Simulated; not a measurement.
# Ta (hcp type): how the settings move a relaxation

How sensitive is a relaxation of Ta (hcp type) to its settings? A reference run comes first, then one run with altered input.

Program: an electronic-structure code. Level of theory: reference: DFT, PBEsol, PAW with the program's default frozen-core files, scalar-relativistic. These are calculated values, not measurements.

1 further run of the same task is left out (it didn't finish). Runs told in other sessions of the task aren't counted.

**1. The starting structure**

Symmetry: P6_3/mmc, No. 194, hexagonal system. The conventional cell has a = 2.547 Å, b = 2.547 Å, c = 4.520 Å, α = 90.00°, β = 90.00°, γ = 120.00°. Around Ta (site symmetry -6m2) lie 12 Ta at 2.55 to 2.70 Å.

Coordinates:

```cif
data_structure
_symmetry_space_group_name_H-M 'P 1'
_symmetry_Int_Tables_number 1
_cell_length_a 2.5466
_cell_length_b 2.5466
_cell_length_c 4.5200
_cell_angle_alpha 90.000
_cell_angle_beta 90.000
_cell_angle_gamma 120.000
_cell_volume 25.39
loop_
_atom_site_label
_atom_site_type_symbol
_atom_site_fract_x
_atom_site_fract_y
_atom_site_fract_z
_atom_site_occupancy
Ta1 Ta 0.33333 0.66667 0.25000 1
Ta2 Ta 0.66667 0.33333 0.75000 1
```

**2. The reference run**

input.yaml reads:

```yaml
crystal:
  lattice:
    - [2.5466099698, 0.0, 0.0]
    - [-1.2733049849, 2.2054289274, 0.0]
    - [0.0, 0.0, 4.520038499]
  atoms:
    - { symbol: Ta, position: [0.3333333333, 0.6666666667, 0.25] }
    - { symbol: Ta, position: [0.6666666667, 0.3333333333, 0.75] }
kpoints:
  mp_grid: { grid: [17, 17, 9] }
scf:
  occupations: { method: fermi_dirac, width: 0.1 }
hamiltonian:
  xc: pbesol
  pseudopotentials: { kind: paw }
output:
  forces: true
  stress: true
  write_density: true
  write_potential: true
  elf: true
  volumetric_format: npy
relax:
  f_tol: 0.005
  max_steps: 30
  cell: { stress_tol: 0.21, fix: [volume] }
```

Launch:

```bash
$ dft run input.yaml --threads 1 --pin off --max-ram 2048MiB --backend cpu --events-out ev --progress --plain --runs-dir out
```

Excerpt of the output:

```text
[...]
Basis set: ecut = 420 eV, 513 PW (Γ), exchange–correlation on 36×36×64 points (8 copies of the dense FFT grid, shifted against one another)
[...]
k-points: 165 of 2601
[...]
SCF iter   1: F=—  HF=-19608.942687 eV  |F-HF|=—  |Δ(HF+E_count)|=         —  Δρ=1.53e-2  dr2=4.14e-2  ethr=1.77e-3  ⟨swp⟩=5.2  Hψ=13292  notcnv=0
preconditioner: auto → none  [metal: Δε(μ)=0.005 eV  Ē_g=6.553 eV  σ=0.100 eV  W_gap=0.01  n_scr=2 (ndim 8)  ℏωp=23.3 eV  f_vac=0.000  D(μ)=1.64/eV (n_scr^D=22)  sad-step TF]
SCF iter   2: F=—  HF=-19608.933837 eV  |F-HF|=—  |Δ(HF+E_count)|=   8.85e-3  Δρ=9.51e-3  dr2=1.67e-2  ethr=1.59e-4  ⟨swp⟩=1.0  Hψ=4125  notcnv=0
[...]
relax step   1: F+E_penalty+E_count = -19608.92827305 eV  Δ(F+E_penalty+E_count) = +0.000e0 eV  max|allowed force component| = 7.864e-17 eV/Å  Δτ_max = 0.0000 Å  P = +136.842 GPa  Ω = 25.386 Å³  fix = [volume]  reactions: volume +136.842 GPa  (6 SCF iters, dr2
[...]
relax step   2: F+E_penalty+E_count = -19608.93500709 eV  Δ(F+E_penalty+E_count) = -6.734e-3 eV  max|allowed force component| = 6.939e-17 eV/Å  Δτ_max = 0.0000 Å  P = +136.254 GPa  Ω = 25.386 Å³  energy of the carried Pulay correction = -1.425e-5 eV  fix = [vo
[...]
relax step   3: F+E_penalty+E_count = -19608.93550560 eV  Δ(F+E_penalty+E_count) = -4.985e-4 eV  max|allowed force component| = 4.626e-18 eV/Å  Δτ_max = 0.0000 Å  P = +136.353 GPa  Ω = 25.386 Å³  energy of the carried Pulay correction = -1.151e-5 eV  fix = [vo
Basis set: ecut = 420 eV, 513 PW (Γ), exchange–correlation on 36×36×60 points (8 copies of the dense FFT grid, shifted against one another)
[...]
SCF iter   6: F=-19608.935535 eV  HF=-19608.935535 eV  |F-HF|=3.64e-12  |Δ(HF+E_count)|=  7.28e-12  Δρ=3.47e-9  dr2=1.99e-15  ethr=1.00e-12  ⟨swp⟩=1.0  Hψ=2805  notcnv=0
SCF iter   7: F=-19608.935535 eV  HF=-19608.935535 eV  |F-HF|=7.28e-12  |Δ(HF+E_count)|=    0.00e0  Δρ=8.52e-10  dr2=9.24e-17  ethr=1.00e-12  ⟨swp⟩=2.9  Hψ=8958  notcnv=0
[...]
relax step   4: F+E_penalty+E_count = -19608.93553538 eV  Δ(F+E_penalty+E_count) = -2.978e-5 eV  max|allowed force component| = 4.626e-18 eV/Å  Δτ_max = 0.0000 Å  P = +136.353 GPa  Ω = 25.386 Å³  fix = [volume]  reactions: volume +136.353 GPa  stress off targe
[...]
SCF converged after 7 iterations
Free energy (F): -19608.935535 eV
[...]
E sigma→0 (E₀):  -19608.907466 eV
[...]
Fermi energy:    27.769575 eV
[...]
  P = ⅓ Tr σ = 136.3529 GPa (1363.529 kbar)
[...]
--- Relaxed structure (3 steps of the walk, 3 accepted, 1 SCFs on fresh bases) ---
[...]
```

Wall time 13 s (1 thread of Arm Neoverse V2, shared host); peak memory 0.35 GiB.

**3. Variant: preconditioner kerker, mixing.algorithm anderson, mixing.beta 0.05, mixing.ndim 4, ecutwfc 22.0 Ry**

input.yaml, as its differences from that of step 2:

```diff
@@ -12,2 +12,3 @@
   occupations: { method: fermi_dirac, width: 0.1 }
+  mixing: { preconditioner: kerker, algorithm: anderson, beta: 0.05, ndim: 4 }
 hamiltonian:
@@ -18,6 +19,2 @@
   stress: true
-  write_density: true
-  write_potential: true
-  elf: true
-  volumetric_format: npy
 relax:
@@ -26 +23,3 @@
   cell: { stress_tol: 0.21, fix: [volume] }
+basis:
+  ecutwfc: "22.0 Ry"
```

Launch:

```bash
$ dft run input.yaml --threads 1 --pin off --max-ram 2048MiB --backend cpu --events-out ev --progress --plain --runs-dir out
```

The log of the run:

```text
Warning: basis.ecutwfc = 299.325248705868 eV is below the records' recommended 420 eV, and the density's cutoff is lower with it unless basis.ecutrho_ratio is high enough to keep the records' density cutoff: compare with a run at a higher cutoff
The last accepted step is kept in <dir> (removed where the run ends without a failure and the disk answers)
Engine: dft
Pseudopotentials: kind: paw
Pseudopotential: Ta, paw, valence charge 13, recommended cutoff 420 eV (normal)
Functional definition: PBEsol
  exchange = pbesol_x
  correlation = pbesol_c
Crystal: 2 atoms, lattice volume = 25.386 Å³
Basis set: ecut = 299.325248705868 eV, 313 PW (Γ), exchange–correlation on 30×30×54 points (8 copies of the dense FFT grid, shifted against one another)
Bands: 17, of which v1, the nominal top of the filled ones, is band 13 counted from 1 (12 counted from 0)
Symmetry: 24 space group operations
Space group: P63/mmc (ITA 194), of the structure as read, at distance tolerance 2.9e-5 Å
k-points: 165 of 2601
Non-local potential: Ta, projectors of the file, l = 0: 3, l = 1: 2, l = 2: 2, l = 3: 1
PAW form: soft (Blöchl's): semilocal exchange-correlation on the pseudo side does not see the compensation charge
PAW frozen core: Ta, regenerated for the run's functional, and the local potential with it (the file was generated under x = pbe(κ = 0.804, μ = 0.2195149727645171), c = pbe(β = 0.06672455060314922))
PAW one-centre angular grid: Ta, 590 points (default); XC on 64 Gauss nodes
Initial density: superposition of atomic densities (neutral atoms: chi_scale 0, normalization atom), corrected by the library's trained network
Initial wavefunctions: pseudopotential atomic-orbital guess
Functional: x = pbesol(κ = 0.804, μ = 0.12345679012345678), c = pbesol(β = 0.046)
SCF iter   1: F=—  HF=-19608.904372 eV  |F-HF|=—  |Δ(HF+E_count)|=         —  Δρ=1.52e-2  dr2=4.13e-2  ethr=1.77e-3  ⟨swp⟩=5.0  Hψ=12560  notcnv=0
SCF iter   2: F=—  HF=-19608.902829 eV  |F-HF|=—  |Δ(HF+E_count)|=   1.54e-3  Δρ=1.46e-2  dr2=3.86e-2  ethr=1.59e-4  ⟨swp⟩=1.0  Hψ=4125  notcnv=0  κ⁻¹=1.0e0(r=1)
SCF iter   3: F=—  HF=-19608.890395 eV  |F-HF|=—  |Δ(HF+E_count)|=   1.24e-2  Δρ=1.79e-3  dr2=4.45e-4  ethr=1.49e-4  ⟨swp⟩=2.2  Hψ=3486  notcnv=0  κ⁻¹=7.3e-5(r=2)
SCF iter   4: F=—  HF=-19608.890286 eV  |F-HF|=—  |Δ(HF+E_count)|=   1.09e-4  Δρ=1.61e-3  dr2=1.84e-4  ethr=1.71e-6  ⟨swp⟩=2.3  Hψ=3887  notcnv=0  κ⁻¹=5.9e-6(r=3)
SCF iter   5: F=—  HF=-19608.890248 eV  |F-HF|=—  |Δ(HF+E_count)|=   3.87e-5  Δρ=8.87e-4  dr2=5.75e-5  ethr=7.08e-7  ⟨swp⟩=2.6  Hψ=5005  notcnv=0  κ⁻¹=6.3e-6(r=3)
SCF iter   6: F=—  HF=-19608.890260 eV  |F-HF|=—  |Δ(HF+E_count)|=   1.29e-5  Δρ=2.70e-4  dr2=1.37e-5  ethr=2.21e-7  ⟨swp⟩=2.0  Hψ=4966  notcnv=0  κ⁻¹=1.2e-5(r=3)
SCF iter   7: F=—  HF=-19608.890258 eV  |F-HF|=—  |Δ(HF+E_count)|=   2.93e-6  Δρ=6.57e-5  dr2=7.78e-7  ethr=5.28e-8  ⟨swp⟩=2.0  Hψ=4980  notcnv=0  κ⁻¹=1.8e-3(r=3)
SCF iter   8: F=—  HF=-19608.890256 eV  |F-HF|=—  |Δ(HF+E_count)|=   1.86e-6  Δρ=4.00e-5  dr2=1.04e-7  ethr=2.99e-9  ⟨swp⟩=2.0  Hψ=5009  notcnv=0  κ⁻¹=1.9e-5(r=3)
SCF iter   9: F=—  HF=-19608.890256 eV  |F-HF|=—  |Δ(HF+E_count)|=   7.18e-8  Δρ=3.41e-5  dr2=7.84e-8  ethr=3.85e-10  ⟨swp⟩=3.3  Hψ=7562  notcnv=0  κ⁻¹=7.9e-4(r=3)
SCF iter  10: F=—  HF=-19608.890256 eV  |F-HF|=—  |Δ(HF+E_count)|=   5.15e-8  Δρ=3.04e-5  dr2=6.84e-8  ethr=3.01e-10  ⟨swp⟩=3.0  Hψ=7413  notcnv=0  κ⁻¹=1.8e-4(r=3)
SCF iter  11: F=-19608.890256 eV  HF=-19608.890256 eV  |F-HF|=5.22e-8  |Δ(HF+E_count)|=   1.29e-8  Δρ=2.86e-5  dr2=4.43e-8  ethr=2.63e-10  ⟨swp⟩=3.5  Hψ=7612  notcnv=0
SCF 1 converged in 11 iterations: F = -19608.890256 eV  dr2 = 4.43e-8
relax step   1: F+E_penalty+E_count = -19608.89025590 eV  Δ(F+E_penalty+E_count) = +0.000e0 eV  max|allowed force component| = 7.401e-17 eV/Å  Δτ_max = 0.0000 Å  P = +137.206 GPa  Ω = 25.386 Å³  fix = [volume]  reactions: volume +137.206 GPa  (11 SCF iters, dr2 threshold 1.00e-7 eV, accepted)
Basis set: ecut = 299.325248705868 eV, 301 PW (Γ), exchange–correlation on 30×30×54 points (8 copies of the dense FFT grid, shifted against one another)
Initial density: handed on by an earlier stage of this run
Initial wavefunctions: those handed on with the density
iter 1 solved again at ethr=1.43e-5 eV; its pass at ethr=3.10e-3 eV (dr2=3.73e-3 eV) is discarded
SCF iter   1: F=—  HF=-19608.897856 eV  |F-HF|=—  |Δ(HF+E_count)|=         —  Δρ=3.88e-3  dr2=3.74e-3  ethr=1.43e-5  ⟨swp⟩=1.1  Hψ=17605  notcnv=0
SCF iter   2: F=—  HF=-19608.897734 eV  |F-HF|=—  |Δ(HF+E_count)|=   1.22e-4  Δρ=3.72e-3  dr2=3.43e-3  ethr=1.43e-5  ⟨swp⟩=1.0  Hψ=2805  notcnv=0  κ⁻¹=1.0e0(r=1)
SCF iter   3: F=—  HF=-19608.896327 eV  |F-HF|=—  |Δ(HF+E_count)|=   1.41e-3  Δρ=4.26e-4  dr2=1.87e-5  ethr=1.32e-5  ⟨swp⟩=2.6  Hψ=4399  notcnv=0  κ⁻¹=2.1e-6(r=2)
SCF iter   4: F=—  HF=-19608.896325 eV  |F-HF|=—  |Δ(HF+E_count)|=   1.89e-6  Δρ=4.24e-4  dr2=1.35e-5  ethr=7.20e-8  ⟨swp⟩=1.8  Hψ=3762  notcnv=0  κ⁻¹=1.7e-6(r=3)
SCF iter   5: F=—  HF=-19608.896331 eV  |F-HF|=—  |Δ(HF+E_count)|=   6.12e-6  Δρ=9.10e-5  dr2=1.59e-6  ethr=5.20e-8  ⟨swp⟩=2.0  Hψ=4936  notcnv=0  κ⁻¹=1.6e-7(r=3)
SCF iter   6: F=—  HF=-19608.896330 eV  |F-HF|=—  |Δ(HF+E_count)|=   6.19e-7  Δρ=3.85e-5  dr2=2.60e-7  ethr=6.11e-9  ⟨swp⟩=3.0  Hψ=5193  notcnv=0  κ⁻¹=3.9e-6(r=3)
SCF iter   7: F=—  HF=-19608.896330 eV  |F-HF|=—  |Δ(HF+E_count)|=   2.21e-7  Δρ=4.33e-5  dr2=2.20e-7  ethr=7.69e-10  ⟨swp⟩=3.4  Hψ=7908  notcnv=0  κ⁻¹=5.2e-4(r=3)
SCF iter   8: F=-19608.896330 eV  HF=-19608.896330 eV  |F-HF|=5.53e-10  |Δ(HF+E_count)|=   3.90e-7  Δρ=2.64e-6  dr2=7.62e-10  ethr=7.69e-10  ⟨swp⟩=4.0  Hψ=8669  notcnv=0
SCF 2 converged in 8 iterations: F = -19608.896330 eV  dr2 = 7.62e-10
relax step   2: F+E_penalty+E_count = -19608.89633035 eV  Δ(F+E_penalty+E_count) = -6.074e-3 eV  max|allowed force component| = 1.573e-16 eV/Å  Δτ_max = 0.0000 Å  P = +136.571 GPa  Ω = 25.386 Å³  energy of the carried Pulay correction = -3.624e-4 eV  fix = [volume]  reactions: volume +136.571 GPa  (8 SCF iters, dr2 threshold 2.00e-7 eV, accepted)
iter 1 solved again at ethr=4.99e-7 eV; its pass at ethr=3.10e-3 eV (dr2=1.30e-4 eV) is discarded
SCF iter   1: F=—  HF=-19608.897083 eV  |F-HF|=—  |Δ(HF+E_count)|=         —  Δρ=8.49e-4  dr2=1.78e-4  ethr=4.99e-7  ⟨swp⟩=2.0  Hψ=17003  notcnv=0
SCF iter   2: F=—  HF=-19608.897080 eV  |F-HF|=—  |Δ(HF+E_count)|=   3.29e-6  Δρ=8.12e-4  dr2=1.63e-4  ethr=4.99e-7  ⟨swp⟩=1.0  Hψ=2805  notcnv=0  κ⁻¹=1.0e0(r=1)
SCF iter   3: F=—  HF=-19608.897013 eV  |F-HF|=—  |Δ(HF+E_count)|=   6.69e-5  Δρ=9.69e-5  dr2=1.31e-6  ethr=4.99e-7  ⟨swp⟩=2.5  Hψ=4392  notcnv=0  κ⁻¹=1.8e-7(r=2)
SCF iter   4: F=—  HF=-19608.897012 eV  |F-HF|=—  |Δ(HF+E_count)|=   2.89e-7  Δρ=1.12e-4  dr2=1.18e-6  ethr=7.69e-10  ⟨swp⟩=4.7  Hψ=9701  notcnv=0  κ⁻¹=1.2e-7(r=3)
SCF iter   5: F=-19608.897013 eV  HF=-19608.897013 eV  |F-HF|=1.49e-9  |Δ(HF+E_count)|=   1.13e-7  Δρ=8.78e-6  dr2=1.25e-8  ethr=7.69e-10  ⟨swp⟩=2.9  Hψ=11800  notcnv=0
SCF 3 converged in 5 iterations: F = -19608.897013 eV  dr2 = 1.25e-8
relax step   3: F+E_penalty+E_count = -19608.89701258 eV  Δ(F+E_penalty+E_count) = -6.822e-4 eV  max|allowed force component| = 7.286e-17 eV/Å  Δτ_max = 0.0000 Å  P = +136.693 GPa  Ω = 25.386 Å³  energy of the carried Pulay correction = -2.860e-4 eV  fix = [volume]  reactions: volume +136.693 GPa  (5 SCF iters, dr2 threshold 2.00e-7 eV, accepted)
Initial wavefunctions: pseudopotential atomic-orbital guess (no wavefunctions were taken with the density)
iter 1 solved again at ethr=9.27e-8 eV; its pass at ethr=3.10e-3 eV (dr2=2.41e-5 eV) is discarded
SCF iter   1: F=—  HF=-19608.897603 eV  |F-HF|=—  |Δ(HF+E_count)|=         —  Δρ=4.02e-4  dr2=1.52e-6  ethr=9.27e-8  ⟨swp⟩=3.0  Hψ=19471  notcnv=0
SCF iter   2: F=—  HF=-19608.897606 eV  |F-HF|=—  |Δ(HF+E_count)|=   3.23e-6  Δρ=3.82e-4  dr2=1.38e-6  ethr=5.84e-9  ⟨swp⟩=1.0  Hψ=2806  notcnv=0  κ⁻¹=1.0e0(r=1)
SCF iter   3: F=—  HF=-19608.897613 eV  |F-HF|=—  |Δ(HF+E_count)|=   7.01e-6  Δρ=8.93e-6  dr2=9.48e-9  ethr=5.29e-9  ⟨swp⟩=1.0  Hψ=2805  notcnv=0  κ⁻¹=8.0e-6(r=2)
SCF iter   4: F=—  HF=-19608.897613 eV  |F-HF|=—  |Δ(HF+E_count)|=  2.58e-10  Δρ=7.18e-6  dr2=8.10e-9  ethr=3.65e-11  ⟨swp⟩=2.1  Hψ=3495  notcnv=0  κ⁻¹=7.0e-6(r=3)
SCF iter   5: F=—  HF=-19608.897613 eV  |F-HF|=—  |Δ(HF+E_count)|=   1.82e-9  Δρ=6.06e-6  dr2=4.13e-9  ethr=3.12e-11  ⟨swp⟩=1.0  Hψ=2805  notcnv=0  κ⁻¹=1.1e-5(r=3)
SCF iter   6: F=-19608.897613 eV  HF=-19608.897613 eV  |F-HF|=1.82e-11  |Δ(HF+E_count)|=  6.00e-10  Δρ=6.05e-7  dr2=1.34e-11  ethr=1.36e-12  ⟨swp⟩=2.8  Hψ=10746  notcnv=0
SCF 4 converged in 6 iterations: F = -19608.897613 eV  dr2 = 1.34e-11
relax step   4: F+E_penalty+E_count = -19608.89761296 eV  Δ(F+E_penalty+E_count) = -6.004e-4 eV  max|allowed force component| = 7.980e-17 eV/Å  Δτ_max = 0.0000 Å  P = +136.732 GPa  Ω = 25.386 Å³  fix = [volume]  reactions: volume +136.732 GPa  stress off target by 3.59e-3 GPa on what of the cell is left free  SCF on the basis re-selected at this cell (its energy is not comparable with the rows above)  (6 SCF iters)
basis re-selected at this cell: Δ(F+E_penalty+E_count) = -6.004e-4 eV, ΔP = +0.039 GPa vs the last step (what re-selecting the basis moved, of the pressure what is left beyond the Pulay correction that the steps carried, after the strain that the cell walked since its last selection, with what the two solves' SCF thresholds leave and, on support functions, any second-order correction that the steps lacked; it is no measure of the basis error at this ecutwfc). This SCF's stress stands 3.59e-3 GPa from its target on what of the cell is left free (relax.cell.stress_tol is 2.10e-1 GPa) and its largest allowed force component is 7.98e-17 eV/Å (relax.f_tol is 5.00e-3 eV/Å): within both
SCF converged after 6 iterations
Stability not checked: this state was not tested for a lower state beside it, because the mixer in use, unlike msr1, does not test its closes by its own steps (another_mixer; see scf.mixing.algorithm and scf.lower_state_search)
Free energy (F): -19608.897613 eV
Harris-Foulkes:  -19608.897613 eV  (|F-HF|=1.82e-11)
Internal energy: -19608.841530 eV  (E = F + TS)
E sigma→0 (E₀):  -19608.869571 eV
Entropy (-TS):   -0.056083 eV (-28.042 meV/atom)
Fermi energy:    27.773727 eV
--- Per-component energies (eV) ---
  E_band       = 17.195806
  E_kinetic    = 766.819531
  E_local      = -694.201897  (includes V_loc(G=0)·N_el)
  E_nonlocal   = 46.783848
  E_hartree    = 278.754665
  E_xc         = -444.908919
  E_vxc        = -421.842238  (∫ρ·V_xc dr)
  E_paw        = -16551.400199  (= ΣΔE_a)
  E_vpaw       = -237.874327  (= ΣTr[D̂ρ^β])
  E_aug_tail   = 0.001563  (compensation charges beyond the density's cutoff)
  E_ewald      = -3011.117415
  E_core_change = 0.427293  (= ΣΔE_core)
  E_smearing   = -0.056083  (= −TS)
  E_closure    = 0.000000  (closes the sum)
  Σ components = -19608.897613   (vs F -19608.897613, Δ=0.00e0)
--- Forces (eV/Å), atoms counted from 1 ---
  atom   1  Ta     0.00000000    -0.00000000     0.00000000
  atom   2  Ta    -0.00000000     0.00000000     0.00000000
  max |Σ_I F_I| component: 2.31e-18 eV/Å
--- Stress (GPa, compression-positive) ---
      136.730541       0.000000       0.000000
        0.000000     136.730541       0.000000
        0.000000       0.000000     136.735923
  P = ⅓ Tr σ = 136.7323 GPa (1367.323 kbar)
--- Relaxed structure (3 steps of the walk, 3 accepted, 1 SCFs on fresh bases) ---
  F+E_penalty+E_count = -19608.89761296 eV   max|allowed force component| = 7.980e-17 eV/Å   (the final SCF, on the basis selected at the relaxed cell)
  cell:  # Å, volume = 25.3862 Å³
    - [2.5610137999695355, 0.0, 0.0]
    - [-1.2805068999847677, 2.2179030102161366, 0.0]
    - [0.0, 0.0, 4.469337655145241]
  atoms:
    - { symbol: Ta, position: [0.33333333333333326, 0.6666666666666665, 0.24999999999999997] }
    - { symbol: Ta, position: [0.6666666666666665, 0.33333333333333326, 0.7499999999999999] }
```

Run time: 9.4 s. Hardware: 1 thread of Arm Neoverse V2, shared host; peak memory 0.34 GiB.

Changing the mixing and cutoff moves the energy by +19.0 meV/atom, and the pressure goes from 136.4 to 136.7 GPa. Mixing only sets the path, so the shift comes from the other change. The lower cutoff gives the higher energy: the smaller basis describes the state less well. The log warns that the cutoff is under what these potentials recommend, so the shift is basis error. These settings are too coarse to quote as the system's properties.

**4. Side by side**

| run | ending | energy change | pressure (GPa) | gap (eV) | force (eV/Å) | cycles | time |
| --- | --- | --- | --- | --- | --- | --- | --- |
| reference | converged | 0 | 136.4 | 0.00 | 0.00 | 25 | 13 s |
| 1: preconditioner kerker, mixing.algorithm anderson, mixing.beta 0.05, mixing.ndim 4, ecutwfc 22.0 Ry | converged | +19.0 meV/atom | 136.7 | 0.00 | 0.00 | 30 | 9.4 s |

Times don't compare one to one where runs were asked for different outputs or read a saved state (see the inputs); cycles may leave out searches for a lower state.

Changing the mixing and cutoff moves the energy by +19.0 meV/atom, and the pressure goes from 136.4 to 136.7 GPa. Mixing only sets the path, so the shift comes from the other change. The log warns that the cutoff is under what these potentials recommend, so the shift is basis error. Run 1 ran under the cutoff that the potentials recommend, as the log warns, so basis error is mixed into its values. 
